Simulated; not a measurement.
# GePtS3: a trial structure relaxed, part 2 of 4

Aim: relax GePtS3 from this start, hexagonal perovskite (2H) type (P6_3/mmc, No. 194), and see where it ends.

DFT PBE, scalar-relativistic, plane waves, PAW. The steps go on from the part before.

### Step 3. A loose first relaxation

Contents of input.yaml:

```yaml
crystal:
  lattice:
    - [6.4146701018, 0.0, 0.0]
    - [-3.2073350509, 5.555267265, 0.0]
    - [0.0, 0.0, 5.4803842255]
  atoms:
    - { symbol: Ge, position: [0.0, 0.0, 0.5] }
    - { symbol: Ge, position: [0.0, 0.0, 0.0] }
    - { symbol: Pt, position: [0.3333333333, 0.6666666667, 0.75] }
    - { symbol: Pt, position: [0.6666666667, 0.3333333333, 0.25] }
    - { symbol: S, position: [0.146, 0.2919999999, 0.25] }
    - { symbol: S, position: [0.854, 0.146, 0.75] }
    - { symbol: S, position: [0.854, 0.7080000001, 0.75] }
    - { symbol: S, position: [0.146, 0.854, 0.25] }
    - { symbol: S, position: [0.7080000001, 0.854, 0.25] }
    - { symbol: S, position: [0.2919999999, 0.146, 0.75] }
basis:
  ecutwfc: 420
kpoints:
  mp_grid: { grid: [3, 3, 4] }
hamiltonian:
  xc: pbe
scf:
  occupations: { method: gaussian, width: 0.1 }
  lower_state_search: "off"
output:
  forces: true
  stress: true
  eigenvalues: true
relax:
  adjacent_minimum: "off"
  f_tol: 0.04
  max_steps: 70
  cell: { stress_tol: 0.4 }
```

Started as:

```sh
> dft run input.yaml --threads 1 --pin off --max-ram 2560MiB --backend cpu --events-out ev --progress --plain --runs-dir out
```

Standard output:

```text
Warning: RAYON_NUM_THREADS=1 ignored (pool sized by the plan → 1); use --threads N
Engine: dft, aarch64-unknown-linux-gnu
Pseudopotentials: kind: paw
Pseudopotential: Ge, paw, valence charge 14, recommended cutoff 420 eV (normal), Ge.paw
Pseudopotential: Pt, paw, valence charge 18, recommended cutoff 420 eV (normal), Pt.paw
Pseudopotential: S, paw, valence charge 6, recommended cutoff 420 eV (normal), S.paw
Functional definition: PBE
  parameter kappa = 0.804
  parameter beta = 0.06672455060314922
  exchange = pbe_x(kappa = kappa, mu = beta*pi^2/3)
  correlation = pbe_c(beta = beta)
Crystal: 10 atoms, lattice volume = 195.295 Å³
Basis set: ecut = 420 eV, 3811 PW (Γ), exchange–correlation on 90×90×80 points (8 copies of the dense FFT grid, shifted against one another)
Bands: 60, of which v1, the nominal top of the filled ones, is band 50 counted from 1 (49 counted from 0)
Symmetry: 24 space group operations
Space group: P63/mmc (ITA 194), of the structure as read, at distance tolerance 5.8e-5 Å
k-points: 9 of 36
Non-local potential: Ge, projectors of the file, l = 0: 2, l = 1: 2, l = 2: 3, l = 3: 1
Non-local potential: Pt, projectors of the file, l = 0: 3, l = 1: 2, l = 2: 2, l = 3: 1
Non-local potential: S, projectors of the file, l = 0: 2, l = 1: 2, l = 2: 2
PAW form: soft (Blöchl's): semilocal exchange-correlation on the pseudo side does not see the compensation charge
PAW one-centre angular grid: Ge, 590 points (default); XC on 64 Gauss nodes
PAW one-centre angular grid: Pt, 590 points (default); XC on 64 Gauss nodes
PAW one-centre angular grid: S, 110 points (default); XC on 64 Gauss nodes
Initial density: superposition of atomic densities (neutral atoms: chi_scale 0, normalization atom), corrected by the library's trained network
Initial wavefunctions: pseudopotential atomic-orbital guess
Functional: x = pbe(κ = 0.804, μ = 0.2195149727645171), c = pbe(β = 0.06672455060314922)
SCF iter   1: F=—  HF=-39035.228279 eV  |F-HF|=—  |Δ(HF+E_count)|=         —  Δρ=8.49e-3  dr2=9.19e-2  ethr=1.77e-3  ⟨swp⟩=7.0  Hψ=2115  notcnv=0  defer=3
preconditioner: auto → Kerker (q_TF=auto, 2.440 Å⁻¹)  [metal: Δε(μ)=0.022 eV  Ē_g=8.105 eV  σ=0.100 eV  W_gap=0.12  n_scr=46 (ndim 8)  ℏωp=21.3 eV  f_vac=0.001  D(μ)=8.09/eV (n_scr^D=70)]
SCF iter   2: F=—  HF=-39035.200728 eV  |F-HF|=—  |Δ(HF+E_count)|=   2.76e-2  Δρ=3.35e-3  dr2=2.06e-2  ethr=9.19e-5  ⟨swp⟩=1.0  Hψ=621  notcnv=0  defer=5
SCF iter   3: F=—  HF=-39035.197542 eV  |F-HF|=—  |Δ(HF+E_count)|=   3.19e-3  Δρ=9.46e-4  dr2=1.85e-3  ethr=2.06e-5  ⟨swp⟩=2.9  Hψ=884  notcnv=0  defer=5
SCF iter   4: F=—  HF=-39035.197518 eV  |F-HF|=—  |Δ(HF+E_count)|=   2.42e-5  Δρ=3.26e-4  dr2=2.86e-4  ethr=1.85e-6  ⟨swp⟩=2.0  Hψ=820  notcnv=0  defer=5
SCF iter   5: F=—  HF=-39035.197380 eV  |F-HF|=—  |Δ(HF+E_count)|=   1.38e-4  Δρ=1.60e-4  dr2=1.25e-4  ethr=2.86e-7  ⟨swp⟩=2.0  Hψ=674  notcnv=0  defer=5
SCF iter   6: F=—  HF=-39035.197400 eV  |F-HF|=—  |Δ(HF+E_count)|=   1.99e-5  Δρ=7.19e-5  dr2=1.17e-5  ethr=1.25e-7  ⟨swp⟩=2.0  Hψ=744  notcnv=0  defer=5
SCF iter   7: F=—  HF=-39035.197513 eV  |F-HF|=—  |Δ(HF+E_count)|=   1.14e-4  Δρ=1.80e-5  dr2=9.46e-7  ethr=1.17e-8  ⟨swp⟩=2.3  Hψ=765  notcnv=0  defer=5
SCF iter   8: F=-39035.197514 eV  HF=-39035.197514 eV  |F-HF|=8.54e-9  |Δ(HF+E_count)|=   6.03e-7  Δρ=5.20e-6  dr2=5.01e-8  ethr=1.00e-10  ⟨swp⟩=8.6  Hψ=2462  notcnv=0
SCF 1 converged in 8 iterations: F = -39035.197514 eV  dr2 = 5.01e-8
relax step   1: F+E_penalty+E_count = -39035.19751410 eV  Δ(F+E_penalty+E_count) = +0.000e0 eV  max|allowed force component| = 6.190e0 eV/Å  Δτ_max = 0.0000 Å  P = +22.328 GPa  Ω = 195.295 Å³  (8 SCF iters, dr2 threshold 1.00e-7 eV, accepted)
Crystal: 10 atoms, lattice volume = 199.438 Å³
Basis set: ecut = 420 eV, 3919 PW (Γ), exchange–correlation on 90×90×80 points (8 copies of the dense FFT grid, shifted against one another)
Initial density: handed on by an earlier stage of this run
Initial wavefunctions: those handed on with the density
iter 1 solved again at ethr=2.64e-4 eV; its pass at ethr=3.10e-3 eV (dr2=2.64e-1 eV) is discarded
SCF iter   1: F=—  HF=-39040.109926 eV  |F-HF|=—  |Δ(HF+E_count)|=         —  Δρ=1.01e-2  dr2=2.64e-1  ethr=2.64e-4  ⟨swp⟩=2.1  Hψ=2844  notcnv=0
preconditioner: auto → Kerker (q_TF=auto, 2.432 Å⁻¹)  [metal: Δε(μ)=0.002 eV  Ē_g=7.726 eV  σ=0.100 eV  W_gap=0.01  n_scr=46 (ndim 8)  ℏωp=21.0 eV  f_vac=0.000  D(μ)=11.74/eV (n_scr^D=130)]
SCF iter   2: F=—  HF=-39040.086725 eV  |F-HF|=—  |Δ(HF+E_count)|=   2.32e-2  Δρ=5.53e-3  dr2=9.54e-2  ethr=2.64e-4  ⟨swp⟩=1.0  Hψ=540  notcnv=0
SCF iter   3: F=—  HF=-39040.074875 eV  |F-HF|=—  |Δ(HF+E_count)|=   1.19e-2  Δρ=1.46e-3  dr2=6.16e-3  ethr=9.54e-5  ⟨swp⟩=2.0  Hψ=831  notcnv=0
SCF iter   4: F=—  HF=-39040.071973 eV  |F-HF|=—  |Δ(HF+E_count)|=   2.90e-3  Δρ=5.58e-4  dr2=6.19e-4  ethr=6.16e-6  ⟨swp⟩=2.0  Hψ=881  notcnv=0
SCF iter   5: F=—  HF=-39040.072079 eV  |F-HF|=—  |Δ(HF+E_count)|=   1.06e-4  Δρ=1.83e-4  dr2=9.65e-5  ethr=6.19e-7  ⟨swp⟩=2.2  Hψ=848  notcnv=0
SCF iter   6: F=—  HF=-39040.072087 eV  |F-HF|=—  |Δ(HF+E_count)|=   7.55e-6  Δρ=6.67e-5  dr2=8.82e-6  ethr=9.65e-8  ⟨swp⟩=2.4  Hψ=879  notcnv=0
SCF iter   7: F=-39040.072091 eV  HF=-39040.072091 eV  |F-HF|=2.21e-7  |Δ(HF+E_count)|=   3.90e-6  Δρ=2.25e-5  dr2=9.82e-7  ethr=1.00e-9  ⟨swp⟩=5.2  Hψ=2312  notcnv=0
SCF 2 converged in 7 iterations: F = -39040.072091 eV  dr2 = 9.82e-7
relax step   2: F+E_penalty+E_count = -39040.07209073 eV  Δ(F+E_penalty+E_count) = -4.875e0 eV  max|allowed force component| = 2.241e0 eV/Å  Δτ_max = 0.1434 Å  P = +5.332 GPa  Ω = 199.438 Å³  energy of the carried Pulay correction = -8.069e-4 eV  (7 SCF iters, dr2 threshold 1.00e-6 eV, accepted)
Crystal: 10 atoms, lattice volume = 188.530 Å³
Basis set: ecut = 420 eV, 3639 PW (Γ), exchange–correlation on 90×90×80 points (8 copies of the dense FFT grid, shifted against one another)
iter 1 solved again at ethr=1.08e-4 eV; its pass at ethr=3.10e-3 eV (dr2=1.08e-1 eV) is discarded
SCF iter   1: F=—  HF=-39041.974011 eV  |F-HF|=—  |Δ(HF+E_count)|=         —  Δρ=8.23e-3  dr2=1.07e-1  ethr=1.08e-4  ⟨swp⟩=1.7  Hψ=2820  notcnv=0
preconditioner: auto → Kerker (q_TF=auto, 2.455 Å⁻¹)  [metal: Δε(μ)=0.033 eV  Ē_g=7.732 eV  σ=0.100 eV  W_gap=0.18  n_scr=58 (ndim 8)  ℏωp=21.6 eV  f_vac=0.000  D(μ)=11.15/eV (n_scr^D=108)]
SCF iter   2: F=—  HF=-39041.965109 eV  |F-HF|=—  |Δ(HF+E_count)|=   8.90e-3  Δρ=4.61e-3  dr2=4.22e-2  ethr=1.07e-4  ⟨swp⟩=1.0  Hψ=540  notcnv=0
SCF iter   3: F=—  HF=-39041.961184 eV  |F-HF|=—  |Δ(HF+E_count)|=   3.93e-3  Δρ=6.85e-4  dr2=9.84e-4  ethr=4.22e-5  ⟨swp⟩=2.2  Hψ=701  notcnv=0
SCF iter   4: F=—  HF=-39041.961174 eV  |F-HF|=—  |Δ(HF+E_count)|=   9.69e-6  Δρ=2.03e-4  dr2=1.22e-4  ethr=9.84e-7  ⟨swp⟩=2.2  Hψ=921  notcnv=0
SCF iter   5: F=—  HF=-39041.961173 eV  |F-HF|=—  |Δ(HF+E_count)|=   1.06e-6  Δρ=8.56e-5  dr2=1.17e-5  ethr=1.22e-7  ⟨swp⟩=2.2  Hψ=902  notcnv=0
SCF iter   6: F=—  HF=-39041.961167 eV  |F-HF|=—  |Δ(HF+E_count)|=   5.61e-6  Δρ=3.22e-5  dr2=1.60e-6  ethr=1.17e-8  ⟨swp⟩=2.0  Hψ=916  notcnv=0
SCF iter   7: F=-39041.961168 eV  HF=-39041.961168 eV  |F-HF|=6.36e-8  |Δ(HF+E_count)|=   4.08e-7  Δρ=8.26e-6  dr2=2.31e-7  ethr=1.00e-9  ⟨swp⟩=6.4  Hψ=2174  notcnv=0
SCF 3 converged in 7 iterations: F = -39041.961168 eV  dr2 = 2.31e-7
relax step   3: F+E_penalty+E_count = -39041.96116755 eV  Δ(F+E_penalty+E_count) = -1.889e0 eV  max|allowed force component| = 9.740e-1 eV/Å  Δτ_max = 0.1124 Å  P = +2.270 GPa  Ω = 188.530 Å³  energy of the carried Pulay correction = +1.355e-3 eV  (7 SCF iters, dr2 threshold 1.00e-6 eV, accepted)
[... 13 lines left out ...]
relax step   4: F+E_penalty+E_count = -39042.55509917 eV  Δ(F+E_penalty+E_count) = -5.939e-1 eV  max|allowed force component| = 2.759e-1 eV/Å  Δτ_max = 0.0650 Å  P = +2.782 GPa  Ω = 181.587 Å³  energy of the carried Pulay correction = +2.796e-3 eV  (7 SCF iters, dr2 threshold 1.00e-6 eV, accepted)
[... 12 lines left out ...]
relax step   5: F+E_penalty+E_count = -39042.59912738 eV  Δ(F+E_penalty+E_count) = -4.403e-2 eV  max|allowed force component| = 3.043e-1 eV/Å  Δτ_max = 0.0122 Å  P = +0.584 GPa  Ω = 186.682 Å³  energy of the carried Pulay correction = +1.733e-3 eV  (7 SCF iters, dr2 threshold 1.00e-6 eV, accepted)
[... 11 lines left out ...]
relax step   6: F+E_penalty+E_count = -39042.61697244 eV  Δ(F+E_penalty+E_count) = -1.785e-2 eV  max|allowed force component| = 5.168e-2 eV/Å  Δτ_max = 0.0180 Å  P = +0.239 GPa  Ω = 186.392 Å³  energy of the carried Pulay correction = +1.793e-3 eV  (6 SCF iters, dr2 threshold 1.00e-6 eV, accepted)
[... 11 lines left out ...]
relax step   7: F+E_penalty+E_count = -39042.61765736 eV  Δ(F+E_penalty+E_count) = -6.849e-4 eV  max|allowed force component| = 2.636e-3 eV/Å  Δτ_max = 0.0027 Å  P = +0.003 GPa  Ω = 186.750 Å³  energy of the carried Pulay correction = +1.719e-3 eV  (6 SCF iters, dr2 threshold 1.67e-7 eV, accepted)
[... 11 lines left out ...]
relax step   8: F+E_penalty+E_count = -39042.64599330 eV  Δ(F+E_penalty+E_count) = -2.834e-2 eV  max|allowed force component| = 2.234e-3 eV/Å  Δτ_max = 0.0000 Å  P = +0.288 GPa  Ω = 186.750 Å³  stress off target by 8.37e-1 GPa  SCF on the basis re-selected at this cell (its energy is not comparable with the rows above)  (6 SCF iters)
[... 13 lines left out ...]
relax step   9: F+E_penalty+E_count = -39042.64893499 eV  Δ(F+E_penalty+E_count) = -2.942e-3 eV  max|allowed force component| = 2.019e-3 eV/Å  Δτ_max = 0.0008 Å  P = +0.060 GPa  Ω = 187.417 Å³  energy of the carried Pulay correction = -6.872e-5 eV  (6 SCF iters, dr2 threshold 1.00e-6 eV, accepted)
iter 1 solved again at ethr=2.93e-7 eV; its pass at ethr=3.10e-3 eV (dr2=2.93e-4 eV) is discarded
SCF iter   1: F=—  HF=-39042.648371 eV  |F-HF|=—  |Δ(HF+E_count)|=         —  Δρ=1.92e-4  dr2=1.61e-6  ethr=2.93e-7  ⟨swp⟩=3.0  Hψ=3223  notcnv=0
preconditioner: auto → Kerker (q_TF=auto, 2.457 Å⁻¹)  [metal: Δε(μ)=0.023 eV  Ē_g=7.629 eV  σ=0.100 eV  W_gap=0.13  n_scr=52 (ndim 8)  ℏωp=21.7 eV  f_vac=0.000  D(μ)=10.17/eV (n_scr^D=84)]
SCF iter   2: F=—  HF=-39042.648810 eV  |F-HF|=—  |Δ(HF+E_count)|=   4.39e-4  Δρ=9.72e-5  dr2=4.00e-7  ethr=1.61e-9  ⟨swp⟩=2.0  Hψ=757  notcnv=0
SCF iter   3: F=—  HF=-39042.649001 eV  |F-HF|=—  |Δ(HF+E_count)|=   1.91e-4  Δρ=4.55e-6  dr2=1.64e-8  ethr=4.00e-10  ⟨swp⟩=2.0  Hψ=750  notcnv=0
iter 4 did not close the SCF: its close was put off for the readings that it lacked (scf_convergence_deferred on its scf_iter line)
SCF iter   4: F=-39042.649002 eV  HF=-39042.649002 eV  |F-HF|=2.12e-9  |Δ(HF+E_count)|=   3.07e-7  Δρ=1.18e-6  dr2=5.09e-9  ethr=1.64e-11  ⟨swp⟩=2.0  Hψ=806  notcnv=0
iter 5 did not close the SCF: its close was put off for the readings that it lacked (scf_convergence_deferred on its scf_iter line)
SCF iter   5: F=-39042.649002 eV  HF=-39042.649002 eV  |F-HF|=1.95e-9  |Δ(HF+E_count)|=   1.39e-9  Δρ=7.02e-7  dr2=1.65e-9  ethr=5.09e-12  ⟨swp⟩=2.0  Hψ=711  notcnv=0
SCF iter   6: F=-39042.649002 eV  HF=-39042.649002 eV  |F-HF|=7.28e-12  |Δ(HF+E_count)|=   2.57e-9  Δρ=1.40e-7  dr2=3.56e-11  ethr=1.65e-12  ⟨swp⟩=2.0  Hψ=1628  notcnv=0
SCF 10 converged in 6 iterations: F = -39042.649002 eV  dr2 = 3.56e-11
relax step  10: F+E_penalty+E_count = -39042.64900159 eV  Δ(F+E_penalty+E_count) = -6.660e-5 eV  max|allowed force component| = 1.993e-3 eV/Å  Δτ_max = 0.0000 Å  P = +0.060 GPa  Ω = 187.417 Å³  stress off target by 1.52e-1 GPa  SCF on the basis re-selected at this cell (its energy is not comparable with the rows above)  (6 SCF iters)
basis re-selected at this cell: Δ(F+E_penalty+E_count) = -6.660e-5 eV, ΔP = -0.000 GPa vs the last step (what re-selecting the basis moved, of the pressure what is left beyond the Pulay correction that the steps carried, after the strain that the cell walked since its last selection, with what the two solves' SCF thresholds leave and, on support functions, any second-order correction that the steps lacked; it is no measure of the basis error at this ecutwfc). This SCF's stress stands 1.52e-1 GPa from its target on what of the cell is left free (relax.cell.stress_tol is 4.00e-1 GPa) and its largest allowed force component is 1.99e-3 eV/Å (relax.f_tol is 4.00e-2 eV/Å): within both
SCF converged after 6 iterations
Free energy (F): -39042.649002 eV
Harris-Foulkes:  -39042.649002 eV  (|F-HF|=7.28e-12)
Internal energy: -39042.598172 eV  (E = F + TS)
E sigma→0 (E₀):  -39042.623587 eV
Entropy (-TS):   -0.050830 eV (-5.083 meV/atom)
Fermi energy:    9.866746 eV
--- Per-component energies (eV) ---
  E_band       = -853.722496
  E_kinetic    = 2131.957746
  E_local      = -10447.724166  (includes V_loc(G=0)·N_el)
  E_nonlocal   = 1421.511642
  E_hartree    = 4264.163418
  E_xc         = -1248.776401
  E_vxc        = -1248.275456  (∫ρ·V_xc dr)
  E_paw        = -26554.282177  (= ΣΔE_a)
  E_vpaw       = -1239.520649  (= ΣTr[D̂ρ^β])
  E_aug_tail   = 0.001039  (compensation charges beyond the density's cutoff)
  E_ewald      = -8609.449273
  E_smearing   = -0.050830  (= −TS)
  E_closure    = 0.000000  (closes the sum)
  Σ components = -39042.649002   (vs F -39042.649002, Δ=0.00e0)
--- Forces (eV/Å), atoms counted from 1 ---
  atom   1  Ge    -0.00000000     0.00000000    -0.00000000
  atom   2  Ge     0.00000000     0.00000000    -0.00000000
  atom   3  Pt    -0.00000000    -0.00000000    -0.00000000
  atom   4  Pt     0.00000000     0.00000000     0.00000000
  atom   5  S      0.00000000     0.00199310     0.00000000
  atom   6  S     -0.00172608     0.00099655    -0.00000000
  atom   7  S      0.00000000    -0.00199310    -0.00000000
  atom   8  S      0.00172608    -0.00099655     0.00000000
  atom   9  S     -0.00172608    -0.00099655     0.00000000
  atom  10  S      0.00172608     0.00099655    -0.00000000
  max |Σ_I F_I| component: 1.01e-16 eV/Å
--- Stress (GPa, compression-positive) ---
        0.014092      -0.000000      -0.000000
       -0.000000       0.014092       0.000000
       -0.000000       0.000000       0.151729
  P = ⅓ Tr σ = 0.0600 GPa (0.600 kbar)
--- Band table (eV; the first three rows and the last of 9) ---
  k-point 0: bands = ["-87.1713", "-87.1713", "-41.6132", "-41.6132", "-41.6131", "-41.6131", "-41.0892", "-41.0890", "-15.4121", "-15.4121", "-15.3840", "-15.3840", "-15.3809", "-15.3628", "-15.3628", "-15.3509", "-15.3509", "-15.3175", "-6.1438", "-4.7696", "-2.8918", "-2.8918", "-2.2219", "-2.2219", "-0.0042", "0.6242", "2.2699", "4.8353", "4.8353", "4.8532", "4.8532", "5.0159", "5.0159", "6.3402", "7.3187", "7.3187", "8.0750", "8.0750", "8.0942", "8.1826", "8.1826", "8.5627", "8.5654", "8.6879", "8.6879", "8.8889", "8.8889", "9.1678", "9.2407", "9.5269", "9.8990", "9.8990", "10.0276", "10.4667", "10.4667", "10.5359", "12.7283", "14.5551", "14.5551", "15.2020"]
  k-point 1: bands = ["-87.1713", "-87.1713", "-41.6132", "-41.6132", "-41.6131", "-41.6131", "-41.0892", "-41.0890", "-15.4075", "-15.4075", "-15.3875", "-15.3875", "-15.3716", "-15.3616", "-15.3616", "-15.3534", "-15.3534", "-15.3267", "-5.9928", "-5.0463", "-2.8027", "-2.8027", "-2.3303", "-2.3303", "0.3061", "0.6570", "2.5206", "4.4632", "4.4632", "4.6650", "4.6650", "5.1704", "5.8554", "5.8554", "7.5330", "7.5330", "7.9955", "8.0902", "8.0902", "8.1735", "8.1735", "8.3284", "8.4627", "8.4627", "8.5620", "8.6072", "8.6072", "8.9879", "9.5941", "9.9474", "9.9486", "9.9486", "10.3647", "10.3647", "10.3656", "10.7630", "13.8474", "14.3397", "14.3397", "14.8495"]
  k-point 2: bands = ["-87.1713", "-87.1713", "-41.6132", "-41.6132", "-41.6132", "-41.6132", "-41.0891", "-41.0891", "-15.3969", "-15.3969", "-15.3969", "-15.3969", "-15.3581", "-15.3581", "-15.3581", "-15.3581", "-15.3491", "-15.3491", "-5.5763", "-5.5763", "-2.5761", "-2.5761", "-2.5761", "-2.5761", "0.6403", "0.6403", "3.5304", "3.5304", "4.4308", "4.4308", "4.4308", "4.4308", "7.0254", "7.0254", "7.0254", "7.0254", "8.0764", "8.0764", "8.1262", "8.1262", "8.1262", "8.1262", "8.3454", "8.3454", "8.3454", "8.3454", "8.5005", "8.5005", "9.7643", "9.7643", "10.1246", "10.1246", "10.1246", "10.1246", "11.6279", "11.6279", "14.3518", "14.3518", "14.3518", "14.3518"]
  k-point 8: bands = ["-87.1713", "-87.1713", "-41.6132", "-41.6132", "-41.6132", "-41.6132", "-41.0891", "-41.0891", "-15.3971", "-15.3971", "-15.3969", "-15.3969", "-15.3581", "-15.3581", "-15.3581", "-15.3581", "-15.3491", "-15.3491", "-4.9111", "-4.9111", "-3.9291", "-3.9291", "-2.6903", "-2.6903", "2.0912", "2.0912", "4.2340", "4.2340", "4.3050", "4.3050", "4.6944", "4.6944", "5.7740", "5.7740", "6.6119", "6.6119", "6.7181", "6.7181", "7.0135", "7.0135", "8.1793", "8.1793", "8.5886", "8.5886", "8.6642", "8.6642", "9.4847", "9.4847", "9.8197", "9.8197", "9.9326", "9.9326", "11.6539", "11.6539", "12.4298", "12.4298", "13.2967", "13.2967", "14.5275", "14.5275"]
--- Relaxed structure (8 steps of the walk, 8 accepted, 2 SCFs on fresh bases) ---
  F+E_penalty+E_count = -39042.64900159 eV   max|allowed force component| = 1.993e-3 eV/Å   (the final SCF, on the basis selected at the relaxed cell)
  cell:  # Å, volume = 187.4168 Å³
    - [5.799950443873795, 3.974826288887685e-33, -2.8391616349197754e-34]
    - [-2.8999752219368977, 5.022904425085538, 8.021493784375903e-18]
    - [2.42564253356855e-34, 7.913366882920109e-18, 6.433234636236162]
  atoms:
    - { symbol: Ge, position: [-1.1849507141808941e-18, -1.658915408830635e-19, 0.5000000000000001] }
    - { symbol: Ge, position: [-1.1849507141808941e-18, -1.6589154088306354e-19, -2.6887476580610336e-35] }
    - { symbol: Pt, position: [0.3333333333333333, 0.6666666666666667, 0.7500000000000001] }
    - { symbol: Pt, position: [0.6666666666666669, 0.3333333333333333, 0.25000000000000006] }
    - { symbol: S, position: [0.1755741428387156, 0.35114828567743134, 0.25000000000000006] }
    - { symbol: S, position: [0.8244258571612845, 0.17557414283871559, 0.7500000000000001] }
    - { symbol: S, position: [0.8244258571612844, 0.6488517143225687, 0.7500000000000001] }
    - { symbol: S, position: [0.17557414283871567, 0.8244258571612845, 0.25000000000000006] }
    - { symbol: S, position: [0.6488517143225686, 0.8244258571612842, 0.25000000000000006] }
    - { symbol: S, position: [0.3511482856774313, 0.17557414283871559, 0.7500000000000001] }
```

Run time: 76 s. Hardware: 1 thread of Arm Neoverse V1, shared host; peak memory 0.49 GiB.

Relaxation path:

```csv
step,E - E(step 1) (eV/cell),largest force component (eV/Å),pressure (GPa),volume (Å³)
1,0.0000,6.1897,22.33,195.29
2,-4.8746,2.2412,5.33,199.44
3,-6.7637,0.9740,2.27,188.53
4,-7.3576,0.2759,2.78,181.59
5,-7.4016,0.3043,0.58,186.68
6,-7.4195,0.0517,0.24,186.39
7,-7.4201,0.0026,0.00,186.75
8,-7.4485,0.0022,0.29,186.75
9,-7.4514,0.0020,0.06,187.42
10,-7.4515,0.0020,0.06,187.42
```

Step 1 is the start. Steps 8, 10 each repeat the geometry before them on a plane-wave basis chosen anew, so the energy can jump there without any move.

|  | before | after | change |
| --- | --- | --- | --- |
| a (Å) | 6.415 | 5.800 | -9.6 % |
| b (Å) | 6.415 | 5.800 | -9.6 % |
| c (Å) | 5.480 | 6.433 | +17.4 % |
| volume (Å³/atom) | 19.53 | 18.74 | -4.0 % |
| shortest distance (Å) | 2.123 | 2.387 | +12.4 % |
| space group (0.01 Å) | P6_3/mmc | P6_3/mmc | same |

The run keeps the 24 symmetry operations of the start, so it could not have lowered the symmetry.

[end of part 2 of 4]
